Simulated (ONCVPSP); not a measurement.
# An ONCV potential for Cu, from input to tests

Aim: build the potential from the settings below, then test how well it stands in for the atom: other configurations, scattering, ghost states and the plane-wave cutoff that it needs.

The numbers are computed with ONCVPSP 4.0.1.1 (patched build) (LDA (Perdew-Wang 92), scalar-relativistic, spin-unpolarised reference atom).

**1. The atom and the settings**

Typed settings, in words:

| Quantity | Value |
| --- | --- |
| element | copper (Cu, Z = 29) |
| type | optimised norm-conserving Vanderbilt (ONCV) |
| frozen core | [Ar] |
| valence charge | 11 |
| reference configuration | 3d10 4s1 |
| partial waves | 4s: rc 2.35 bohr, ncon 3, nbas 6, qcut 2.1 1/bohr, 2 projectors, debl 0.5 Ha; p scattering state at 0.07 Ha: rc 2.45 bohr, ncon 4, nbas 7, qcut 3.2 1/bohr, 2 projectors, debl 2.9 Ha; 3d: rc 1.45 bohr, ncon 4, nbas 9, qcut 8.4 1/bohr, 2 projectors, debl 0.5 Ha |
| local potential | polynomial inside 1.30 bohr (lpopt 5, dvloc0 3 Ha) |
| core correction | Teter function, fcfact 5.25, rcfact 1.3 |

The outer shells as boxes (Hund's rule for the drawing; the calculation is spin-unpolarised):

```
[Ar] core
3d [↑↓][↑↓][↑↓][↑↓][↑↓]
4s [↑ ]
```

An earlier all-electron run gives the scale for the radii.

All-electron outer shells of the reference configuration (LDA (PZ), scalar-relativistic, ld1.x):

| shell | level (eV) | outermost node (bohr) | outermost maximum (bohr) |
| --- | --- | --- | --- |
| 3p | -72.03 | 0.26 | 0.62 |
| 3d | -5.32 | – | 0.60 |
| 4s | -4.87 | 0.89 | 2.24 |
| 4p | -0.79 | 0.98 | 3.52 |

**2. Generating the potential**

Input file Cu.dat:

```
# ATOM AND REFERENCE CONFIGURATION
# atsym  z   nc   nv     iexc    psfile
  Cu 29.00    5    2  -001012      upf
#
#   n    l    f
    1    0    2.00
    2    0    2.00
    2    1    6.00
    3    0    2.00
    3    1    6.00
    3    2   10.00
    4    0    1.00
#
# PSEUDOPOTENTIAL AND OPTIMIZATION
# lmax
    2
#
#   l,   rc,      ep,       ncon, nbas, qcut
    0    2.35    0.00    3    6    2.10
    1    2.45    0.07    4    7    3.20
    2    1.45    0.00    4    9    8.40
#
# LOCAL POTENTIAL
# lloc, lpopt,  rc(5),   dvloc0
    4    5    1.30    3.00
#
# VANDERBILT-KLEINMAN-BYLANDER PROJECTORs
# l, nproj, debl
    0    2    0.50
    1    2    2.90
    2    2    0.50
#
# MODEL CORE CHARGE
# icmod, fcfact, rcfact
    3    5.25    1.30
#
# LOG DERIVATIVE ANALYSIS
# epsh1, epsh2, depsh
   -2.00    5.00    0.02
#
# OUTPUT GRID
# rlmax, drl
    6.00    0.01
#
# TEST CONFIGURATIONS
# ncnf
    4
# nvcnf
#   n    l    f
    2
    3    2   10.00
    4    0    0.00
#
    2
    3    2    9.00
    4    0    0.00
#
    2
    3    2    8.00
    4    0    0.00
#
    3
    3    2    9.00
    4    0    1.00
    4    1    1.00
#
```

The run is started by

```console
oncvpsp.x < Cu.dat > Cu.out
```

What the program wrote to Cu.out (without the consistency checks and plot data):

```text
ONCVPSP  (Optimized Norm-Conservinng Vanderbilt PSeudopotential)
scalar-relativistic version 4.0.1.1, modified

#   n    l    f        energy (Ha)
    1    0    2.00    -3.2461996E+02
    2    0    2.00    -3.8968717E+01
    2    1    6.00    -3.3678021E+01
    3    0    2.00    -4.1949477E+00
    3    1    6.00    -2.6471307E+00
    3    2   10.00    -1.9566612E-01
    4    0    1.00    -1.7853985E-01

Reference configufation results
  iterations    39
  all-electron total energy (Ha)   -1.65226354D+03

Begin loop to  construct optimized pseudo wave functions
and semi-local pseudopoentials for all angular momenta

   Wellstate for l =  0  n =  5
     eigenvalue =   0.3215
     asymptotic potential =   0.8215
     half-point radius =  6.1640

Calculating optimized projector #   1

 for l=   0

    Fraction of norm inside rc  0.375310
    Optimizing pswf for qcut=   2.10 a_B^-1,  ecut=   2.19 Ha
    Residual kinetic energy error=  5.63D-03 Ha

    Energy error per electron        Cutoff
         Ha          eV             Ha
         0.01000     0.27211        1.37
         0.00100     0.02721       10.85
         0.00010     0.00272       17.84
         0.00001     0.00027       39.40

Calculating optimized projector #   2

 for l=   0

    Fraction of norm inside rc  0.196514
    Optimizing pswf for qcut=   2.10 a_B^-1,  ecut=   2.19 Ha
    Residual kinetic energy error=  9.52D-03 Ha

    Energy error per electron        Cutoff
         Ha          eV             Ha
         0.01000     0.27211        2.14
         0.00100     0.02721        6.38
         0.00010     0.00272       16.79
         0.00001     0.00027       36.24

WARNING wellstate: moderately localized bound state found for n= 4 l=  1
WARNING scattering state with energy  0.05000000
WARNING will be used for the first projector

   Wellstate for l =  1  n =  4
     eigenvalue =   0.0500
     asymptotic potential =   0.5500
     half-point radius =  5.1875

   Wellstate for l =  1  n =  7
     eigenvalue =   2.9500
     asymptotic potential =   3.4500
     half-point radius =  4.8500

Calculating optimized projector #   1

 for l=   1

    Fraction of norm inside rc  0.294814
    Optimizing pswf for qcut=   3.20 a_B^-1,  ecut=   5.12 Ha
    Residual kinetic energy error=  2.24D-04 Ha

    Energy error per electron        Cutoff
         Ha          eV             Ha
         0.01000     0.27211        0.98
         0.00100     0.02721        2.56
         0.00010     0.00272        8.13
         0.00001     0.00027       21.39

Calculating optimized projector #   2

 for l=   1

    Fraction of norm inside rc  0.137199
    Optimizing pswf for qcut=   3.20 a_B^-1,  ecut=   5.12 Ha
    Residual kinetic energy error=  3.62D-02 Ha

    Energy error per electron        Cutoff
         Ha          eV             Ha
         0.01000     0.27211        6.60
         0.00100     0.02721       18.09
         0.00010     0.00272       30.37
         0.00001     0.00027       34.52

   Wellstate for l =  2  n =  4
     eigenvalue =   0.3043
     asymptotic potential =   0.8043
     half-point radius =  6.6290

Calculating optimized projector #   1

 for l=   2

    Fraction of norm inside rc  0.800428
    Optimizing pswf for qcut=   8.39 a_B^-1,  ecut=  35.18 Ha
    Residual kinetic energy error=  2.18D-03 Ha

    Energy error per electron        Cutoff
         Ha          eV             Ha
         0.01000     0.27211       31.13
         0.00100     0.02721       51.11
         0.00010     0.00272      145.02
         0.00001     0.00027      223.44

Calculating optimized projector #   2

 for l=   2

    Fraction of norm inside rc  0.047431
    Optimizing pswf for qcut=   8.39 a_B^-1,  ecut=  35.18 Ha
    Residual kinetic energy error=  2.93D-04 Ha

    Energy error per electron        Cutoff
         Ha          eV             Ha
         0.01000     0.27211       25.51
         0.00100     0.02721       32.16
         0.00010     0.00272       42.34
         0.00001     0.00027       96.72

Construct Vanderbilt / Kleinmman-Bylander projectors

B matrix Hermiticity error, ll=   0
   1   2    1.5522E-05

  Orthonormal projector coefficients  4.5738E+00  1.4192E+00

B matrix Hermiticity error, ll=   1
   1   2    7.2779E-05

  Orthonormal projector coefficients  3.2181E+00  5.3018E-01

B matrix Hermiticity error, ll=   2
   1   2    3.7766E-05

  Orthonormal projector coefficients -1.1319E+01 -4.7694E+00

Model core correction analysis
  based on d2Exc/dn_idn_j

d2excae - all-electron derivatives

   -2.406293D-02   -7.434485D-03
   -7.431552D-03   -3.348891D-02

d2excps - pseudofunction derivatives with no core correction

   -3.806493D-02   -8.892434D-03
   -8.889586D-03   -3.321156D-02

rms 2nd derivative error    7.077861E-03

rmatch, rhocmatch    0.7174   22.8548

Teter function model core charge with specified parameters

d2excps - pseudofunction derivatives with core correction

   -2.911880D-02   -8.432026D-03
   -8.429133D-03   -3.317411D-02

rms 2nd derivative error    2.629223E-03

Pseudoatom total energy  -46.699061

Diagnostic tests using Vanderbilt-Kleinman-Bylander pseudopotentials
  1 or more projectors used as specified by nproj input data

   l    rcore       rmatch      e in        delta e   norm test  slope test

   0   2.3592822   2.4309151  -0.1785398   0.0000377   1.0000677   1.0014398
   0   2.3592822   2.4309151   0.3214601   0.0000747   1.0001086   1.0001086

   1   2.4601736   2.5348698   0.0500000   0.0000007   1.0000255   1.0000255
   1   2.4601736   2.5348698   2.9500000   0.0000414   1.0001369   1.0001369

   2   1.4532604   1.4973846  -0.1956661  -0.0000019   1.0001348   1.0001431
   2   1.4532604   1.4973846   0.3043339  -0.0000005   1.0002181   1.0002181

 Testing for bound ghosts
   n   l    E NL Schr. Eq   E Basis Diag.   E Cutoff

   1   0       -0.178502       -0.174379     22.47

   2   1       -0.028737       -0.003606     36.40

   3   2       -0.195668       -0.192367    209.95

 Testing for highly-localized positive-energy ghosts
       l    <radius>/rc     E Basis Diag.   E Cutoff

       0        0.739842        2.506312     22.47  WARNING - GHOST(+)

Test configuration 0

   n   l     f        eae           eps        diff
   1   0  2.0000 -324.61996195
   2   0  2.0000  -38.96871653
   2   1  6.0000  -33.67802090
   3   0  2.0000   -4.19494765
   3   1  6.0000   -2.64713068
   3   2 10.0000   -0.19566612   -0.19566801   -1.89D-06
   4   0  1.0000   -0.17853985   -0.17850211    3.77D-05

    Total energies and differences
      AE_ref= -1.65226354D+03  AE_tst= -1.65226354D+03  dif=  0.00D+00
      PS_ref= -4.66990609D+01  PS_tst= -4.66990609D+01  dif= -5.58D-11
      PSP excitation error=  5.58D-11

Test configuration 1

   n   l     f        eae           eps        diff
   1   0  2.0000 -324.93950587
   2   0  2.0000  -39.27851046
   2   1  6.0000  -33.98869132
   3   0  2.0000   -4.51415194
   3   1  6.0000   -2.96742625
   3   2 10.0000   -0.51474213   -0.51627884   -1.54D-03

    Total energies and differences
      AE_ref= -1.65226354D+03  AE_tst= -1.65195377D+03  dif=  3.10D-01
      PS_ref= -4.66990609D+01  PS_tst= -4.63896507D+01  dif=  3.09D-01
      PSP excitation error=  3.53D-04

Test configuration 2

   n   l     f        eae           eps        diff
   1   0  2.0000 -325.56606652
   2   0  2.0000  -39.91728589
   2   1  6.0000  -34.62600406
   3   0  2.0000   -5.13741963
   3   1  6.0000   -3.58579148
   3   2  9.0000   -1.10195248   -1.10491408   -2.96D-03

    Total energies and differences
      AE_ref= -1.65226354D+03  AE_tst= -1.65115671D+03  dif=  1.11D+00
      PS_ref= -4.66990609D+01  PS_tst= -4.55902570D+01  dif=  1.11D+00
      PSP excitation error= -1.97D-03

Test configuration 3

psatom: WARNING lschvkbb convergence error n,l,iter=   3   2   3
ea(ii),et,emin,emax -1.956680E-01 -2.152348E-01 -2.152348E-01 -2.152348E-01
run_config: WARNING for fully non-local PS atom, stg. 1
 WARNING no output for configuration 4

Test configuration 4

   n   l     f        eae           eps        diff
   1   0  2.0000 -324.88816512
   2   0  2.0000  -39.25427274
   2   1  6.0000  -33.96159355
   3   0  2.0000   -4.46515840
   3   1  6.0000   -2.91295545
   3   2  9.0000   -0.43497308   -0.43390540    1.07D-03
   4   0  1.0000   -0.27092624   -0.27357470   -2.65D-03
   4   1  1.0000   -0.08295771   -0.08234605    6.12D-04

    Total energies and differences
      AE_ref= -1.65226354D+03  AE_tst= -1.65200840D+03  dif=  2.55D-01
      PS_ref= -4.66990609D+01  PS_tst= -4.64442071D+01  dif=  2.55D-01
      PSP excitation error=  2.78D-04
```

Run time: 5.2 s. Hardware: 1 thread of Neoverse-N1, shared host.

The projector energies used in the p channel were 0.050, 2.950 Ha; the program set a typed value aside.

All-electron and pseudo partial waves u(r) = r·R(r), from the program's wave files:

```
r (bohr)    4s AE   4s PS   3d AE   3d PS
   0.123   0.1319  0.0323  0.1600  0.0177
   0.245   0.0650  0.0656  0.5189  0.1241
   0.368  -0.1460  0.1011  0.8007  0.3498
   0.490  -0.2507  0.1384  0.9387  0.6489
   0.613  -0.2365  0.1774  0.9699  0.9298
   0.735  -0.1501  0.2164  0.9392  1.0922
   0.858  -0.0319  0.2548  0.8789  1.1072
   0.980   0.0907  0.2915  0.8085  1.0054
   1.103   0.2062  0.3272  0.7364  0.8442
   1.225   0.3067  0.3623  0.6681  0.6982
   1.348   0.3921  0.3987  0.6046  0.6063
   1.470   0.4611  0.4367  0.5474  0.5473
   1.593   0.5160  0.4770  0.4953  0.4953
   1.715   0.5574  0.5176  0.4490  0.4490
   1.838   0.5878  0.5563  0.4072  0.4071
   1.960   0.6083  0.5888  0.3700  0.3700
   2.083   0.6206  0.6122  0.3364  0.3364
   2.205   0.6260  0.6241  0.3065  0.3064
   2.328   0.6256  0.6255  0.2793  0.2793
   2.450   0.6204  0.6204  0.2551  0.2550
   2.573   0.6113  0.6113  0.2330  0.2329
   2.695   0.5992  0.5992  0.2131  0.2131
   2.818   0.5844  0.5844  0.1950  0.1950
   2.940   0.5679  0.5679  0.1787  0.1787
   3.063   0.5497  0.5497  0.1638  0.1637
   3.185   0.5305  0.5305  0.1503  0.1502
```

Densities times 4π (e/bohr³); a dash where the program caps the true core:

```
r (bohr)  pseudo valence  true core  model core
   0.123          0.2757          –       113.6
   0.368           9.107      83.99       72.79
   0.613           23.09      34.63       28.69
   0.858           16.74      11.63       6.213
   1.103           5.949      3.113      0.5401
   1.348           2.111     0.7889    0.002655
   1.593           1.056     0.1997    0.002316
   1.838          0.5823    0.05125   1.549e-05
   2.083          0.3472    0.01341   0.0001054
   2.328          0.2161   0.003576   6.955e-08
   2.573          0.1384  0.0009702    1.05e-05
   2.818          0.0909  0.0002671           0
   3.063         0.06079  7.452e-05           0
```

**3. Transferability, from the output's test configurations**

1 test gave no usable energy difference (3d8 4s0).

Excitation and ionisation energies from 3d10 4s1, with the error of the potential.

| valence configuration | charge | ΔE all-electron (eV) | error AE − PS (meV) |
| --- | --- | --- | --- |
| 3d10 4s0 | +1 | 8.429 | +9.6 |
| 3d9 4s0 | +2 | 30.118 | -54 |
| 3d9 4s1 4p1 | 0 | 6.942 | +7.6 |

**4. Scattering by logarithmic derivatives**

Taken from the files of the generation run. The phase is arctan(r·R′/R) of the radial function R, unwrapped, with energies in Ha. A pole is an energy at which the radial function vanishes at the test radius. The pseudo phase is shifted by a multiple of π to meet the all-electron one at the reference energy. Levels narrower than the energy grid can be missing from the poles. The last column is the largest difference on the grid between −0.5 and +0.5 Ha.

```tsv
channel	radius (bohr)	reference (Ha)	poles AE	poles PS	window around the reference with phases within 0.05 rad (Ha)	largest difference near zero (rad)
s	2.39	-0.18	0.91	0.91, 2.65	below 2.0	0.000
p	2.49	0.05	1.29	1.28, 4.98	the whole range	0.002
d	1.47	-0.20	0.34	0.34	the whole range	0.000
```

Phases (rad) along the scan:

```
E (Ha)    p AE    p PS    d AE    d PS
 -1.98   1.307   1.303   1.064   1.065
 -1.62   1.266   1.263   0.967   0.967
 -1.26   1.204   1.202   0.793   0.794
 -0.90   1.097   1.095   0.411   0.411
 -0.54   0.862   0.860  -0.433  -0.433
 -0.18   0.168   0.167  -1.165  -1.165
  0.18  -0.888  -0.888  -1.486  -1.486
  0.54  -1.298  -1.299  -1.660  -1.660
  0.90  -1.465  -1.467  -1.787  -1.787
  1.26  -1.564  -1.566  -1.907  -1.907
  1.62  -1.644  -1.646  -2.048  -2.047
  1.98  -1.732  -1.735  -2.240  -2.237
  2.34  -1.873  -1.876  -2.536  -2.527
  2.70  -2.240  -2.243  -2.986  -2.966
  3.06  -3.542  -3.544  -3.500  -3.473
  3.42  -4.277  -4.284  -3.889  -3.863
  3.78  -4.475  -4.486  -4.131  -4.108
  4.14  -4.564  -4.580  -4.282  -4.262
  4.50  -4.618  -4.641  -4.382  -4.364
  4.86  -4.655  -4.693  -4.454  -4.437
```

**5. Plane-wave cutoff and ghosts**

Read off the output, the cutoffs (Ha) at which the residual kinetic energy of the hardest occupied pseudo-wave falls to 1 and 0.1 mHa per electron: 51 Ha and 145 Ha.

The program's own ghost test: no bound ghost flagged; GHOST(+) flagged for s at 68.2 eV.

Cutoff (Ha) at which the first wave of each channel reaches a given error (Ha per electron):

```
  error     s     p      d
1.0e-02   1.4   1.0   31.1
3.2e-03   2.9   1.4   34.3
1.0e-03  10.9   2.6   51.1
3.2e-04  15.0   4.8  126.7
1.0e-04  17.8   8.1  145.0
3.2e-05  26.6  18.1  159.0
1.0e-05  39.4  21.4  223.4
```

**6. Summary of results**

```
                                                quantity                                   value
  cutoffs for 1 and 0.1 mHa per electron, occupied waves                        51 Ha and 145 Ha
                                            bound ghosts                              none found
                                          GHOST(+) flags                              s at 68 eV
                            largest test error (AE − PS)  -54 meV, for 3d9 4s0 (1 test unsolved)
largest phase difference near zero energy, channels read                               0.002 rad
 rms error of d²Exc/dn², without and with the model core                       7.08 and 2.63 mHa
                 projector energies reset by the program                      p: 0.050, 2.950 Ha
```

The worst unpolarised test, 3d9 4s0, is off by 54 meV on 30.1 eV; by total energies transferability rates as fair where solved. Of the tests 1 gave no usable energy difference, which is a warning in itself. By its cutoff, 51 Ha for the looser tolerance, it is hard. The tighter tolerance needs 145 Ha, and converged work needs a cutoff nearer that. At the looser tolerance the 3d wave is the slowest; 4s needs 11 Ha. No bound ghost shows below the valence levels. Near zero energy the phases of the channels with partial waves agree within 0.002 rad. The program also flags highly localised states, GHOST(+) (s).
